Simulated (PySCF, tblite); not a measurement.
# C7H15BS: geometry, infrared bands and NMR shifts

Aim: predict the infrared bands and NMR shifts of C7H15BS (`C=CCC(C)(C)BSC`).

Programs: tblite 0.8.0 and PySCF 2.14.0, with density-fitted response routines of our own. Each step states its level of theory. These are calculated values for one molecule in the gas phase, unless marked as measured. Atoms count from 0, in the outputs and in this text.

## 1. The starting structure

24 atoms, charge 0, multiplicity 1; geometry from: force field or distance geometry start.

Bonds of the start (Å): C0–C1 1.34, C1–C2 1.51, C2–C3 1.50, C3–C4 1.50, C3–C5 1.54, C3–B6 1.59, B6–S7 1.90, S7–C8 1.81, C0–H9 1.09, C0–H10 1.10, C1–H11 1.08, C2–H12 1.10, C2–H13 1.11, C4–H14 1.10, C4–H15 1.12, C4–H16 1.11, C5–H17 1.11, C5–H18 1.12, C5–H19 1.09, B6–H20 1.21, C8–H21 1.09, C8–H22 1.14, C8–H23 1.13.

## 2. Geometry optimisation with GFN2-xTB

Job settings and geometry (Å):

```
{"job": {"kind": "relax", "xc": "GFN2-xTB", "basis": "xTB"}, "charge": 0, "multiplicity": 1}
C      2.412600     1.908700    -0.069200
C      1.839800     0.845700    -0.657700
C      1.733900    -0.457700     0.097700
C      0.269000    -0.792700     0.171200
C     -0.301600    -0.942800    -1.208300
C      0.024700    -2.147200     0.868500
B     -0.582300     0.270000     1.000400
S     -2.458600     0.089800     0.801500
C     -3.005600     1.555400    -0.108500
H      2.783900     1.878800     0.957700
H      2.488900     2.861800    -0.616400
H      1.464000     0.888800    -1.664800
H      2.286300    -1.191900    -0.512200
H      2.192300    -0.317100     1.099800
H     -0.878300    -0.075000    -1.561500
H     -0.946000    -1.863400    -1.239200
H      0.544800    -1.147700    -1.902000
H      0.451600    -2.106100     1.894000
H     -1.086800    -2.205800     1.026900
H      0.387600    -2.977700     0.266000
H     -0.227600     0.409800     2.146100
H     -2.464600     1.654000    -1.051200
H     -2.827100     2.432400     0.598500
H     -4.112900     1.449600    -0.329700
```

Command:

```console
OMP_NUM_THREADS=1 python probes_run.py task.json out
```

This one command runs all jobs of the session in turn.

Log:

```text
step      E/eV     max force
  0    -735.76453    2.240
  1    -736.07961    1.577
  2    -736.20805    1.106
  3    -736.29410    0.747
  4    -736.37600    0.505
  5    -736.40911    0.512
  6    -736.43540    0.348
  7    -736.45239    0.264
  8    -736.46596    0.294
  9    -736.47874    0.302
 10    -736.49457    0.318
 11    -736.51290    0.256
 12    -736.53170    0.227
 13    -736.54826    0.232
 14    -736.56411    0.354
 15    -736.58082    0.343
 16    -736.59734    0.257
 17    -736.61387    0.262
 18    -736.63221    0.279
 19    -736.65467    0.340
 20    -736.68200    0.414
 21    -736.71189    0.479
 22    -736.74116    0.526
 23    -736.77027    0.477
 24    -736.79983    0.432
 25    -736.82935    0.413
 26    -736.83774    0.667
 27    -736.86921    0.688
 28    -736.88805    0.374
 29    -736.90676    0.157
 30    -736.91792    0.189
 31    -736.92934    0.219
 32    -736.94283    0.221
 33    -736.95637    0.253
 34    -736.97098    0.282
 35    -736.98857    0.378
 36    -737.00784    0.435
 37    -737.02355    0.353
 38    -737.03501    0.268
 39    -737.04495    0.251
 40    -737.05741    0.292
 41    -737.07513    0.368
 42    -737.09639    0.382
 43    -737.11409    0.327
 44    -737.12766    0.235
 45    -737.13615    0.161
 46    -737.14367    0.198
 47    -737.15107    0.240
 48    -737.15975    0.183
 49    -737.16674    0.162
 50    -737.17246    0.164
 51    -737.17785    0.189
 52    -737.18485    0.212
 53    -737.19364    0.211
 54    -737.20385    0.199
 55    -737.21539    0.251
 56    -737.22963    0.335
 57    -737.24633    0.376
 58    -737.26428    0.247
 59    -737.28001    0.252
 60    -737.29337    0.202
 61    -737.30264    0.223
 62    -737.31032    0.175
 63    -737.31485    0.149
 64    -737.31817    0.133
 65    -737.32077    0.133
 66    -737.32392    0.106
 67    -737.32716    0.110
 68    -737.33070    0.122
 69    -737.33388    0.138
 70    -737.33654    0.121
 71    -737.33869    0.100
 72    -737.34038    0.107
 73    -737.34199    0.102
 74    -737.34355    0.072
 75    -737.34470    0.070
 76    -737.34594    0.071
 77    -737.34707    0.062
 78    -737.34806    0.059
 79    -737.34896    0.064
 80    -737.34987    0.060
 81    -737.35086    0.068
 82    -737.35190    0.058
 83    -737.35278    0.050
 84    -737.35341    0.045
 85    -737.35392    0.050
 86    -737.35445    0.054
 87    -737.35503    0.056
 88    -737.35563    0.053
 89    -737.35628    0.056
 90    -737.35708    0.065
 91    -737.35808    0.074
 92    -737.35905    0.064
 93    -737.35976    0.048
 94    -737.36020    0.039
 95    -737.36053    0.043
 96    -737.36083    0.040
 97    -737.36111    0.035
 98    -737.36136    0.038
 99    -737.36161    0.052
100    -737.36189    0.053
101    -737.36220    0.045
102    -737.36253    0.043
103    -737.36285    0.044
104    -737.36313    0.039
105    -737.36336    0.034
106    -737.36356    0.034
107    -737.36373    0.030
108    -737.36385    0.026
109    -737.36393    0.018
110    -737.36399    0.017
111    -737.36404    0.014
112    -737.36411    0.018
113    -737.36420    0.022
114    -737.36430    0.026
115    -737.36441    0.022
116    -737.36454    0.027
117    -737.36468    0.025
118    -737.36481    0.019
119    -737.36489    0.018
120    -737.36495    0.015
121    -737.36500    0.015
122    -737.36508    0.017
123    -737.36516    0.016
124    -737.36524    0.016
125    -737.36531    0.018
126    -737.36540    0.018
127    -737.36553    0.029
128    -737.36573    0.036
129    -737.36599    0.035
130    -737.36625    0.035
131    -737.36652    0.038
132    -737.36681    0.036
133    -737.36708    0.034
134    -737.36726    0.025
135    -737.36736    0.021
136    -737.36743    0.018
137    -737.36748    0.021
138    -737.36753    0.025
139    -737.36759    0.021
140    -737.36765    0.020
141    -737.36771    0.017
142    -737.36776    0.020
143    -737.36783    0.018
144    -737.36787    0.013
145    -737.36792    0.012
146    -737.36796    0.013
147    -737.36801    0.015
148    -737.36806    0.015
149    -737.36810    0.015
150    -737.36816    0.014
151    -737.36822    0.015
152    -737.36831    0.021
153    -737.36844    0.032
154    -737.36867    0.041
155    -737.36899    0.038
156    -737.36932    0.044
157    -737.36925    0.127
158    -737.36991    0.040
159    -737.37019    0.037
160    -737.37147    0.057
161    -737.37211    0.067
162    -737.37308    0.055
163    -737.37313    0.111
164    -737.37390    0.060
165    -737.37429    0.057
166    -737.37551    0.062
167    -737.37605    0.202
168    -737.37750    0.079
169    -737.37831    0.061
170    -737.37322    0.393
171    -737.38063    0.060
172    -737.38169    0.053
173    -737.37830    0.372
174    -737.38378    0.032
175    -737.38447    0.047
176    -737.38507    0.092
177    -737.38531    0.065
178    -737.38561    0.030
179    -737.38604    0.029
180    -737.38659    0.038
181    -737.38698    0.066
182    -737.38743    0.061
183    -737.38799    0.063
184    -737.38887    0.068
185    -737.38970    0.077
186    -737.39068    0.086
187    -737.39172    0.106
188    -737.39160    0.101
189    -737.39301    0.122
190    -737.39370    0.059
191    -737.39430    0.048
192    -737.39540    0.085
193    -737.39566    0.067
194    -737.39591    0.034
195    -737.39605    0.031
196    -737.39622    0.033
197    -737.39640    0.029
198    -737.39647    0.024
199    -737.39655    0.025
200    -737.39666    0.019
201    -737.39670    0.018
202    -737.39677    0.016
203    -737.39682    0.020
204    -737.39688    0.016
205    -737.39695    0.019
206    -737.39703    0.020
207    -737.39712    0.018
208    -737.39725    0.023
209    -737.39742    0.033
210    -737.39765    0.040
211    -737.39796    0.045
212    -737.39833    0.045
213    -737.39862    0.041
214    -737.39887    0.057
215    -737.39912    0.030
216    -737.39934    0.031
217    -737.39956    0.035
218    -737.39984    0.038
219    -737.40012    0.035
220    -737.40037    0.034
221    -737.40055    0.034
222    -737.40067    0.044
223    -737.40081    0.020
224    -737.40094    0.018
225    -737.40102    0.016
226    -737.40112    0.020
227    -737.40121    0.020
228    -737.40131    0.019
229    -737.40141    0.022
230    -737.40152    0.019
231    -737.40161    0.021
232    -737.40169    0.017
233    -737.40175    0.018
234    -737.40182    0.019
235    -737.40190    0.020
236    -737.40199    0.019
237    -737.40209    0.020
238    -737.40219    0.018
239    -737.40229    0.019
240    -737.40241    0.024
241    -737.40250    0.020
242    -737.40256    0.021
243    -737.40263    0.020
244    -737.40270    0.017
245    -737.40280    0.014
246    -737.40284    0.013
247    -737.40290    0.012
248    -737.40295    0.014
249    -737.40300    0.014
250    -737.40304    0.012
251    -737.40309    0.016
252    -737.40313    0.015
253    -737.40318    0.011
254    -737.40323    0.027
255    -737.40328    0.018
256    -737.40337    0.018
257    -737.40345    0.017
258    -737.40355    0.019
259    -737.40367    0.027
260    -737.40380    0.028
261    -737.40394    0.030
262    -737.40404    0.041
263    -737.40424    0.026
264    -737.40436    0.020
265    -737.40449    0.016
266    -737.40455    0.015
267    -737.40464    0.016
268    -737.40468    0.016
269    -737.40471    0.014
270    -737.40473    0.012
271    -737.40476    0.010
```

Relaxation path: (not every step is listed)

```csv
step,energy from step 0 (eV),largest force (eV/Å)
0,0.0000,2.2401
1,-0.3151,1.5774
2,-0.4435,1.1062
3,-0.5296,0.7474
4,-0.6115,0.5048
5,-0.6446,0.5121
6,-0.6709,0.3484
7,-0.6879,0.2639
8,-0.7014,0.2942
33,-1.1918,0.2529
58,-1.4997,0.2469
83,-1.5883,0.0503
108,-1.5993,0.0261
133,-1.6025,0.0341
158,-1.6054,0.0396
183,-1.6235,0.0634
208,-1.6327,0.0226
233,-1.6372,0.0180
258,-1.6390,0.0193
266,-1.6400,0.0151
267,-1.6401,0.0158
268,-1.6401,0.0159
269,-1.6402,0.0141
270,-1.6402,0.0122
271,-1.6402,0.0103
```

Close pairs (by a distance rule), those that changed most:

```csv
bond,before (Å),after (Å),change (Å)
B6–S7,1.895,1.757,-0.138
C8–H22,1.141,1.085,-0.056
C8–H23,1.134,1.085,-0.050
C2–C3,1.505,1.554,+0.049
B6–H20,1.207,1.171,-0.036
C5–H18,1.124,1.088,-0.036
C4–H15,1.124,1.088,-0.036
C3–C4,1.500,1.534,+0.033
```

The next job starts from the end point, and lists it.

## 3. Infrared spectrum with GFN2-xTB

Job settings and geometry (Å):

```
{"job": {"kind": "ir", "xc": "GFN2-xTB", "basis": "xTB"}, "charge": 0, "multiplicity": 1}
C      1.919343     2.064359    -0.130901
C      1.696833     0.889145    -0.689604
C      1.622577    -0.401253     0.061461
C      0.201962    -1.029396     0.019936
C     -0.075122    -1.578031    -1.385119
C      0.190711    -2.211763     1.003961
B     -0.827545     0.102022     0.481624
S     -2.013017     0.760331    -0.636075
C     -2.842297     2.051843     0.359639
H      2.078408     2.166666     0.930780
H      1.958309     2.973969    -0.706630
H      1.544295     0.822738    -1.758678
H      2.331156    -1.115218    -0.369071
H      1.901323    -0.226279     1.102624
H     -0.111784    -0.777017    -2.118882
H     -1.035867    -2.088412    -1.405925
H      0.695991    -2.287880    -1.681914
H      0.365745    -1.872032     2.022345
H     -0.770224    -2.721312     0.974353
H      0.966677    -2.929464     0.742217
H     -0.795288     0.527373     1.572221
H     -2.122918     2.825890     0.606493
H     -3.251150     1.609590     1.261690
H     -3.639852     2.463897    -0.248989
```

Log:

```text
mode    cm-1     km/mol
  1      30.8      0.17
  2      47.8      0.63
  3      58.2      2.11
  4      80.2      0.35
  5      97.8      0.72
  6     133.9      1.57
  7     199.3      0.08
  8     211.4      0.07
  9     226.6      0.46
 10     248.6      0.07
 11     291.3      0.96
 12     302.4      0.69
 13     372.8      1.22
 14     395.8      0.78
 15     442.8      1.92
 16     482.1      0.73
 17     637.0      5.65
 18     703.7     71.52
 19     720.8      9.00
 20     746.4      8.46
 21     850.2     10.17
 22     888.9     17.97
 23     896.4      3.75
 24     937.5      5.58
 25     938.6      0.07
 26     959.8      1.45
 27     963.7      8.30
 28     964.9      1.28
 29     996.7      2.97
 30    1020.1      7.30
 31    1024.7      9.41
 32    1063.6    133.66
 33    1079.8     14.23
 34    1177.7      9.00
 35    1186.6     14.36
 36    1198.7      4.20
 37    1269.9      2.43
 38    1282.1      1.26
 39    1314.9      2.03
 40    1317.8      0.88
 41    1406.0      2.54
 42    1417.4      3.97
 43    1424.7      1.72
 44    1449.1      4.33
 45    1456.5      6.31
 46    1474.4      0.72
 47    1497.7      1.22
 48    1502.1      0.92
 49    1506.9      4.06
 50    1514.1      5.16
 51    1717.3     12.10
 52    2629.4     90.94
 53    2937.9     43.46
 54    2977.7     30.64
 55    3006.7      9.29
 56    3011.7     97.34
 57    3023.2     14.60
 58    3030.4     67.19
 59    3032.8     32.34
 60    3041.6      4.37
 61    3044.7     21.33
 62    3051.2      7.40
 63    3061.0     35.43
 64    3064.3      5.59
 65    3092.2     25.29
 66    3117.9     56.10
```

The strongest bands and the atoms that carry them (share of the mass-weighted mode):

```csv
cm⁻¹,km/mol,atoms
704,71.5,"H20 56 %, B6 33 %"
1064,133.7,"H20 40 %, B6 29 %"
2629,90.9,H20 92 %
2938,43.5,H12 92 %
3012,97.3,"H19 65 %, H16 23 %"
3030,67.2,"H15 60 %, H17 12 %"
3061,35.4,H11 87 %
3118,56.1,"H10 65 %, H9 23 %"
```

## 4. Nuclear shieldings: PBE0/pcSseg-1

Settings changed since step 3:

```diff
@@ -1,2 +1,2 @@
-{"job": {"kind": "ir", "xc": "GFN2-xTB", "basis": "xTB"}, "charge": 0, "multiplicity": 1}
+{"job": {"kind": "nmr", "xc": "PBE0", "basis": "pcSseg-1"}, "charge": 0, "multiplicity": 1}
 C      1.919343     2.064359    -0.130901
```

With the program's defaults for keys left out, this is: GIAO PBE0/pcSseg-1 NMR shielding, non-relativistic, gas phase.

Log:

```text
coarse grid: 19616 points
cycle   1  E = -698.1233738948  dE =  7.894e-01  |g| = 4.603e-01  |ddm| = 4.210e+00
cycle   2  E = -698.1187863366  dE =  4.588e-03  |g| = 4.913e-01  |ddm| = 9.603e-01
cycle   3  E = -698.1836234980  dE = -6.484e-02  |g| = 6.394e-02  |ddm| = 5.445e-01
cycle   4  E = -698.1843695129  dE = -7.460e-04  |g| = 3.616e-02  |ddm| = 1.034e-01
cycle   5  E = -698.1846960557  dE = -3.265e-04  |g| = 8.257e-03  |ddm| = 3.803e-02
cycle   6  E = -698.1847118114  dE = -1.576e-05  |g| = 3.154e-03  |ddm| = 9.844e-03
cycle   7  E = -698.1847141582  dE = -2.347e-06  |g| = 6.118e-04  |ddm| = 3.008e-03
final grid: 181992 points
cycle   8  E = -698.2417854035  dE = -7.265e-05  |g| = 1.151e-02  |ddm| = 5.101e-02
cycle   9  E = -698.2417678770  dE =  1.753e-05  |g| = 1.406e-02  |ddm| = 2.354e-02
cycle  10  E = -698.2418194681  dE = -5.159e-05  |g| = 1.597e-03  |ddm| = 1.440e-02
cycle  11  E = -698.2418201209  dE = -6.528e-07  |g| = 3.782e-04  |ddm| = 1.881e-03
cycle  12  E = -698.2418201524  dE = -3.148e-08  |g| = 1.528e-04  |ddm| = 4.436e-04
cycle  13  E = -698.2418201583  dE = -5.918e-09  |g| = 3.381e-05  |ddm| = 1.908e-04
cycle  14  E = -698.2418201586  dE = -2.647e-10  |g| = 9.788e-06  |ddm| = 3.979e-05
converged SCF energy = -698.2418201586

GIAO shielding tensors (ppm)
atom      isotropic    diamagn.    paramagn.     s11        s22        s33       span
  0 C       66.161     254.443    -188.281    -43.344     84.535    157.292    200.636
  1 C       38.812     258.438    -219.626    -88.204     38.539    166.101    254.306
  2 C      135.186     250.011    -114.825    120.966    130.020    154.571     33.606
  3 C      153.006     247.725     -94.719    136.273    151.018    171.726     35.453
  4 C      160.801     250.297     -89.497    141.551    157.444    183.407     41.856
  5 C      156.904     247.571     -90.667    135.688    149.033    185.991     50.304
  6 B       24.141     196.157    -172.016    -41.450      7.863    106.011    147.461
  7 S      430.991    1061.907    -630.916    171.132    535.638    586.202    415.070
  8 C      166.373     251.191     -84.818    147.376    161.119    190.623     43.247
  9 H       26.507      32.220      -5.714     22.634     26.134     30.751      8.117
 10 H       26.608      29.908      -3.300     23.306     25.830     30.687      7.382
 11 H       25.383      33.356      -7.973     21.558     24.764     29.828      8.270
 12 H       29.794      33.030      -3.236     27.062     28.474     33.845      6.783
 13 H       29.362      34.360      -4.998     25.937     28.584     33.564      7.627
 14 H       29.894      33.513      -3.620     26.378     28.770     34.534      8.156
 15 H       30.590      32.660      -2.070     26.770     28.906     36.094      9.324
 16 H       31.113      32.582      -1.469     27.375     28.872     37.092      9.716
 17 H       30.440      31.576      -1.135     26.261     28.203     36.856     10.595
 18 H       30.790      31.105      -0.315     26.552     28.582     37.238     10.686
 19 H       30.719      31.358      -0.639     27.315     28.432     36.410      9.094
 20 H       24.637      34.654     -10.017     18.732     26.420     28.758     10.026
 21 H       29.212      31.100      -1.888     23.647     28.361     35.627     11.979
 22 H       29.254      29.983      -0.729     24.109     27.572     36.082     11.972
 23 H       29.725      28.780       0.946     24.296     27.198     37.682     13.386
```

Run time: 1.7 min. Hardware: 1 thread of Arm Neoverse N1, shared host; peak memory 1.1 GiB.

Shifts follow as δ = σ(reference) − σ, with reference shieldings (ppm) from runs at the same level and on the same kind of geometry: 1H TMS 31.72, 13C TMS 186.9, 11B BF3·OEt2 100.1, 33S CS2 504. The references are single molecules in the gas phase. Atoms listed in one row are averaged.

```csv
atoms,environment,σ (ppm),δ (ppm),δ scaled to CDCl3
C1,alkene CH,38.8,148.1,142.6
C0,terminal =CH2 carbon,66.2,120.8,116.0
C2,allylic sp3 CH2,135.2,51.7,48.6
C3,fully substituted sp3 carbon bonded to B,153.0,33.9,31.2
"C4, C5",methyl carbon,158.9,28.1,25.5
C8,methyl carbon bonded to S,166.4,20.6,13.7
H20,"hydrogen on a boron bonded to C, S",24.64,7.08,–
H11,hydrogen on an alkene CH,25.38,6.33,6.08
H9,hydrogen on a terminal =CH2 carbon,26.51,5.21,5.02
H10,hydrogen on a terminal =CH2 carbon,26.61,5.11,4.92
"H21, H22, H23",hydrogen on a methyl carbon bonded to S,29.40,2.32,2.29
"H12, H13",hydrogen on an allylic sp3 CH2,29.58,2.14,2.12
"H14, H15, H16, H17, H18, H19",hydrogen on a methyl carbon,30.59,1.13,1.17
B6,"boron bonded to C, S, H",24.1,75.9,–
S7,"sulfur bonded to C, B",431,73,–
```

The scaled column applies a straight-line fit of computed shieldings to shifts measured in CDCl3, with any fitted terms for Cl, Br or S neighbours (root-mean-square error 0.16 ppm for H, 1.9 ppm for C).

Charges from the same density, by scheme (e):

```csv
atoms,Mulliken,IAO,Hirshfeld,ESP fit
C0,-0.13,-0.33,-0.11,-0.41
C1,-0.26,-0.12,-0.04,-0.17
C2,-0.08,-0.25,-0.07,-0.16
C3,-0.73,-0.07,-0.04,0.19
"C4, C5",-0.16,-0.41,-0.12,-0.53
B6,0.33,-0.07,0.09,0.30
S7,-0.16,0.15,0.01,-0.21
C8,-0.38,-0.50,-0.11,-0.29
```

Mayer bond orders: C0–C1 1.98, C1–C2 1.04, C2–C3 0.98, C3–C4 1.03, C3–C5 1.03, C3–B6 0.89, B6–S7 1.31, S7–C8 0.99.

## 5. What came out

| quantity | value |
| --- | --- |
| strongest single infrared mode (GFN2-xTB) | 1064 cm⁻¹, 134 km/mol |
| zero-point energy (GFN2-xTB) | 127.6 kcal/mol |
| 13C shifts against TMS (PBE0/pcSseg-1, means over atoms taken as alike) | 148.1, 120.8, 51.7, 33.9, 28.1, 20.6 ppm |
| 1H shifts against TMS (PBE0/pcSseg-1, means over atoms taken as alike) | 7.08, 6.33, 5.21, 5.11, 2.32, 2.14, 1.13 ppm |
| 11B shifts against BF3·OEt2 (PBE0/pcSseg-1) | 75.9 ppm |
| 33S shifts against CS2 (PBE0/pcSseg-1) | 73 ppm |

What this shows: The optimisation took 271 steps and gained 1.640 eV; among the close pairs (by a distance rule), B6–S7 changed most, from 1.895 to 1.757 Å. No mode is imaginary among the 66: a minimum at this level. Unscaled tight-binding wavenumbers are off by several per cent, some by more. Its intensities can rank the bands wrongly. The most deshielded carbon is C1 (alkene CH), at 148.1 ppm: an sp2 carbon of a C=C bond. At PBE0/pcSseg-1: The largest span, 415 ppm, is at S7, where the paramagnetic term is -631 ppm.
